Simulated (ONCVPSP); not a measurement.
# Pseudopotential generation for Li: ONCV, PBEsol

Do these settings give a usable potential? It is generated, then checked for transferability, scattering, ghosts and hardness.

Method: ONCVPSP 4.0.1, PBEsol, scalar-relativistic.

## (1) Starting point

The settings as typed:

- element: lithium (Li, Z = 3)
- type: optimised norm-conserving Vanderbilt (ONCV)
- frozen core: none
- valence charge: 3
- reference configuration: 1s2 (charge +1)
- partial waves: 1s: rc 0.70 bohr, ncon 5, nbas 8, qcut 22.1 1/bohr, 2 projectors, debl 2.8 Ha; p scattering state at 0.44 Ha: rc 0.70 bohr, ncon 4, nbas 8, qcut 10.8 1/bohr, 2 projectors, debl 2.6 Ha
- local potential: polynomial inside 0.65 bohr (lpopt 2, dvloc0 0 Ha)
- core correction: not asked for

The outer shells as boxes (Hund's rule for the drawing; the calculation is spin-unpolarised):

```
1s [↑↓]
```

## (2) Generating the potential

Li.dat reads:

```
# ATOM AND REFERENCE CONFIGURATION
# atsym  z   nc   nv     iexc    psfile
  Li 3.00    0    1  -116133      upf
#
#   n    l    f
    1    0    2.00
#
# PSEUDOPOTENTIAL AND OPTIMIZATION
# lmax
    1
#
#   l,   rc,      ep,       ncon, nbas, qcut
    0    0.70    0.00    5    8   22.10
    1    0.70    0.44    4    8   10.80
#
# LOCAL POTENTIAL
# lloc, lpopt,  rc(5),   dvloc0
    4    2    0.65    0.00
#
# VANDERBILT-KLEINMAN-BYLANDER PROJECTORs
# l, nproj, debl
    0    2    2.80
    1    2    2.60
#
# MODEL CORE CHARGE
# icmod, fcfact, rcfact
    0    0.00    0.00
#
# LOG DERIVATIVE ANALYSIS
# epsh1, epsh2, depsh
   -4.00    5.00    0.02
#
# OUTPUT GRID
# rlmax, drl
    6.00    0.01
#
# TEST CONFIGURATIONS
# ncnf
    4
# nvcnf
#   n    l    f
    2
    1    0    2.00
    2    0    1.00
#
    2
    1    0    2.00
    2    0    0.50
#
    2
    1    0    2.00
    2    1    1.00
#
    2
    1    0    1.00
    2    0    1.00
#
```

Launch:

```console
$ oncvpsp.x < Li.dat > Li.out
```

Output in Li.out (without the consistency checks and plot data):

```text
ONCVPSP  (Optimized Norm-Conservinng Vanderbilt PSeudopotential)
scalar-relativistic version 4.0.1

#   n    l    f        energy (Ha)
    1    0    2.00    -2.1992444E+00

Reference configufation results
  iterations    22
  all-electron total energy (Ha)   -7.19720711D+00

Begin loop to  construct optimized pseudo wave functions
and semi-local pseudopoentials for all angular momenta

   Wellstate for l =  0  n =  3
     eigenvalue =   0.6008
     asymptotic potential =   1.1008
     half-point radius =  4.2459

Calculating optimized projector #   1

 for l=   0

    Fraction of norm inside rc  0.701406
    Optimizing pswf for qcut=  22.13 a_B^-1,  ecut= 244.83 Ha
    Residual kinetic energy error=  7.78D-09 Ha

    Energy error per electron        Cutoff
         Ha          eV             Ha
         0.01000     0.27211       88.59
         0.00100     0.02721      126.24
         0.00010     0.00272      158.68
         0.00001     0.00027      186.25

Calculating optimized projector #   2

 for l=   0

    Fraction of norm inside rc  0.027201
    Optimizing pswf for qcut=  22.13 a_B^-1,  ecut= 244.83 Ha
    Residual kinetic energy error=  3.12D-09 Ha

    Energy error per electron        Cutoff
         Ha          eV             Ha
         0.01000     0.27211       44.31
         0.00100     0.02721       86.93
         0.00010     0.00272      126.76
         0.00001     0.00027      161.81

   Wellstate for l =  1  n =  3
     eigenvalue =   0.4400
     asymptotic potential =   0.9400
     half-point radius =  4.9696

   Wellstate for l =  1  n =  4
     eigenvalue =   3.0400
     asymptotic potential =   3.5400
     half-point radius =  2.7999

Calculating optimized projector #   1

 for l=   1

    Fraction of norm inside rc  0.014609
    Optimizing pswf for qcut=  10.82 a_B^-1,  ecut=  58.59 Ha
    Residual kinetic energy error=  1.05D-05 Ha

    Energy error per electron        Cutoff
         Ha          eV             Ha
         0.01000     0.27211        6.42
         0.00100     0.02721       18.88
         0.00010     0.00272       38.16
         0.00001     0.00027       59.11

Calculating optimized projector #   2

 for l=   1

    Fraction of norm inside rc  0.038085
    Optimizing pswf for qcut=  10.82 a_B^-1,  ecut=  58.59 Ha
    Residual kinetic energy error=  5.00D-05 Ha

    Energy error per electron        Cutoff
         Ha          eV             Ha
         0.01000     0.27211       14.51
         0.00100     0.02721       32.02
         0.00010     0.00272       52.87
         0.00001     0.00027       76.21

Construct Vanderbilt / Kleinmman-Bylander projectors

B matrix Hermiticity error, ll=   0
   1   2   -9.6061E-05

  Orthonormal projector coefficients -1.4361E+01 -2.9065E+00

B matrix Hermiticity error, ll=   1
   1   2    1.4479E-05

  Orthonormal projector coefficients -1.3532E+01 -2.1453E+00

Pseudoatom total energy   -7.181384

Diagnostic tests using Vanderbilt-Kleinman-Bylander pseudopotentials
  1 or more projectors used as specified by nproj input data

   l    rcore       rmatch      e in        delta e   norm test  slope test

   0   0.7004018   0.7216675  -2.1992444  -0.0000242   1.0000654   1.0000853
   0   0.7004018   0.7216675   0.6007556  -0.0000072   1.0001510   1.0001510

   1   0.7004018   0.7216675   0.4400000   0.0000060   1.0000957   1.0000957
   1   0.7004018   0.7216675   3.0400000   0.0000577   1.0001338   1.0001338

 Testing for bound ghosts
   n   l    E NL Schr. Eq   E Basis Diag.   E Cutoff

   1   0       -2.199269       -2.182288    533.32

   2   1       -0.171189        0.905421    610.70

 Testing for highly-localized positive-energy ghosts
       l    <radius>/rc     E Basis Diag.   E Cutoff

Test configuration 0

   n   l     f        eae           eps        diff
   1   0  2.0000   -2.19924438   -2.19926854   -2.42D-05

    Total energies and differences
      AE_ref= -7.19720711D+00  AE_tst= -7.19720711D+00  dif=  0.00D+00
      PS_ref= -7.18138361D+00  PS_tst= -7.18138361D+00  dif= -2.66D-15
      PSP excitation error=  2.66D-15

Test configuration 1

   n   l     f        eae           eps        diff
   1   0  2.0000   -1.88791799   -1.88802531   -1.07D-04
   2   0  1.0000   -0.10370434   -0.10370655   -2.21D-06

    Total energies and differences
      AE_ref= -7.19720711D+00  AE_tst= -7.38781492D+00  dif= -1.91D-01
      PS_ref= -7.18138361D+00  PS_tst= -7.37199429D+00  dif= -1.91D-01
      PSP excitation error=  2.87D-06

Test configuration 2

   n   l     f        eae           eps        diff
   1   0  2.0000   -2.03020864   -2.03028619   -7.76D-05
   2   0  0.5000   -0.19286282   -0.19286576   -2.93D-06

    Total energies and differences
      AE_ref= -7.19720711D+00  AE_tst= -7.31383449D+00  dif= -1.17D-01
      PS_ref= -7.18138361D+00  PS_tst= -7.29801230D+00  dif= -1.17D-01
      PSP excitation error=  1.31D-06

Test configuration 3

   n   l     f        eae           eps        diff
   1   0  2.0000   -1.94492385   -1.94492812   -4.28D-06
   2   1  1.0000   -0.05651817   -0.05651844   -2.69D-07

    Total energies and differences
      AE_ref= -7.19720711D+00  AE_tst= -7.32309430D+00  dif= -1.26D-01
      PS_ref= -7.18138361D+00  PS_tst= -7.30727077D+00  dif= -1.26D-01
      PSP excitation error= -4.07D-08

Test configuration 4

   n   l     f        eae           eps        diff
   1   0  1.0000   -3.13084298   -3.12499259    5.85D-03
   2   0  1.0000   -0.45163601   -0.45134069    2.95D-04

    Total energies and differences
      AE_ref= -7.19720711D+00  AE_tst= -4.89706213D+00  dif=  2.30D+00
      PS_ref= -7.18138361D+00  PS_tst= -4.88358939D+00  dif=  2.30D+00
      PSP excitation error=  2.35D-03
```

Run time: 2.3 s. Hardware: 1 thread of Intel Xeon 6975P-C, shared host.

Partial waves on a coarse radial grid (AE all-electron, PS pseudo):

```csv
r (bohr),1s AE,1s PS
0.035,0.2915,0.2306
0.070,0.5259,0.4498
0.105,0.7109,0.6473
0.140,0.8553,0.8160
0.175,0.9658,0.9521
0.210,1.0476,1.0542
0.245,1.1059,1.1251
0.280,1.1447,1.1689
0.315,1.1676,1.1911
0.350,1.1772,1.1965
0.385,1.1758,1.1897
0.420,1.1659,1.1747
0.455,1.1487,1.1536
0.490,1.1260,1.1284
0.525,1.0989,1.0998
0.560,1.0684,1.0686
0.595,1.0352,1.0352
0.630,1.0002,1.0002
0.665,0.9639,0.9639
0.700,0.9269,0.9268
0.735,0.8894,0.8893
0.770,0.8519,0.8519
0.805,0.8147,0.8146
0.840,0.7779,0.7779
0.875,0.7418,0.7418
0.910,0.7065,0.7065
```

## (3) The configuration tests of the same run

Energies count from the reference configuration 1s2; the error is all-electron less pseudo.

```tsv
valence configuration	charge	ΔE all-electron (eV)	error AE − PS (meV)
1s2 2s1	0	-5.187	+0.1
1s2 2s0.5	+0.5	-3.174	0.0
1s2 2p1	0	-3.426	0.0
1s1 2s1	+1	62.590	+64
```

## (4) Logarithmic derivatives

Taken from the files of the generation run. The phase is arctan(r·R′/R) of the radial function R, unwrapped, with energies in Ha. A pole is an energy at which the radial function vanishes at the test radius. The pseudo phase is shifted by a multiple of π to meet the all-electron one at the reference energy. Levels narrower than the energy grid can be missing from the poles. The last column is the largest difference on the grid between −0.5 and +0.5 Ha.

| channel | radius (bohr) | reference (Ha) | poles AE | poles PS | window around the reference with phases within 0.05 rad (Ha) | largest difference near zero (rad) |
| --- | --- | --- | --- | --- | --- | --- |
| s | 0.71 | -2.20 | 0.93 | 0.93 | the whole range | 0.000 |
| p | 0.71 | 0.44 | none | none | the whole range | 0.000 |

Phases (rad) along the scan:

```csv
E (Ha),s AE,s PS,p AE,p PS
-3.98,-0.360,-0.360,0.859,0.859
-3.50,-0.592,-0.592,0.815,0.815
-3.02,-0.797,-0.797,0.765,0.765
-2.54,-0.968,-0.968,0.708,0.708
-2.06,-1.107,-1.107,0.643,0.643
-1.58,-1.219,-1.219,0.567,0.567
-1.10,-1.311,-1.311,0.481,0.481
-0.62,-1.387,-1.387,0.382,0.382
-0.14,-1.452,-1.452,0.270,0.270
0.34,-1.509,-1.509,0.146,0.146
0.82,-1.560,-1.560,0.011,0.011
1.30,-1.606,-1.606,-0.131,-0.131
1.78,-1.649,-1.649,-0.274,-0.274
2.26,-1.691,-1.691,-0.413,-0.413
2.74,-1.732,-1.732,-0.543,-0.543
3.22,-1.772,-1.772,-0.662,-0.662
3.70,-1.814,-1.814,-0.769,-0.768
4.18,-1.858,-1.858,-0.862,-0.862
4.66,-1.905,-1.905,-0.944,-0.944
```

## (5) Convergence and ghost test

Read off the output, the cutoffs (Ha) at which the residual kinetic energy of the hardest occupied pseudo-wave falls to 1 and 0.1 mHa per electron: 126 Ha and 159 Ha.

The program's own ghost test: no bound ghost flagged; no localised positive-energy state flagged.

Cutoff (Ha) at which the first wave of each channel reaches a given error (Ha per electron):

```csv
error,s,p
1.0e-02,88.6,6.4
3.2e-03,108.1,11.6
1.0e-03,126.2,18.9
3.2e-04,143.1,28.3
1.0e-04,158.7,38.2
3.2e-05,173.8,48.4
1.0e-05,186.3,59.1
```

## (6) Results

| quantity | value |
| --- | --- |
| cutoffs for 1 and 0.1 mHa per electron, occupied waves | 126 Ha and 159 Ha |
| bound ghosts | none found |
| GHOST(+) flags | none at low energy |
| largest test error (AE − PS) | +64 meV, for 1s1 2s1 |
| largest phase difference near zero energy, channels read | 0.000 rad |

**Reading.** The worst unpolarised test, 1s1 2s1, is off by 64 meV on 62.6 eV; by total energies transferability rates as fair. That test lies far up in energy; among those under 40 eV, nearer to bonding, the largest error is 0.1 meV. By its cutoff, 126 Ha for the looser tolerance, it is very hard. It is free of bound ghosts as far as tested. Near zero energy the phases of the channels with partial waves agree within 0.001 rad. All of this concerns the isolated atom, not yet a solid.
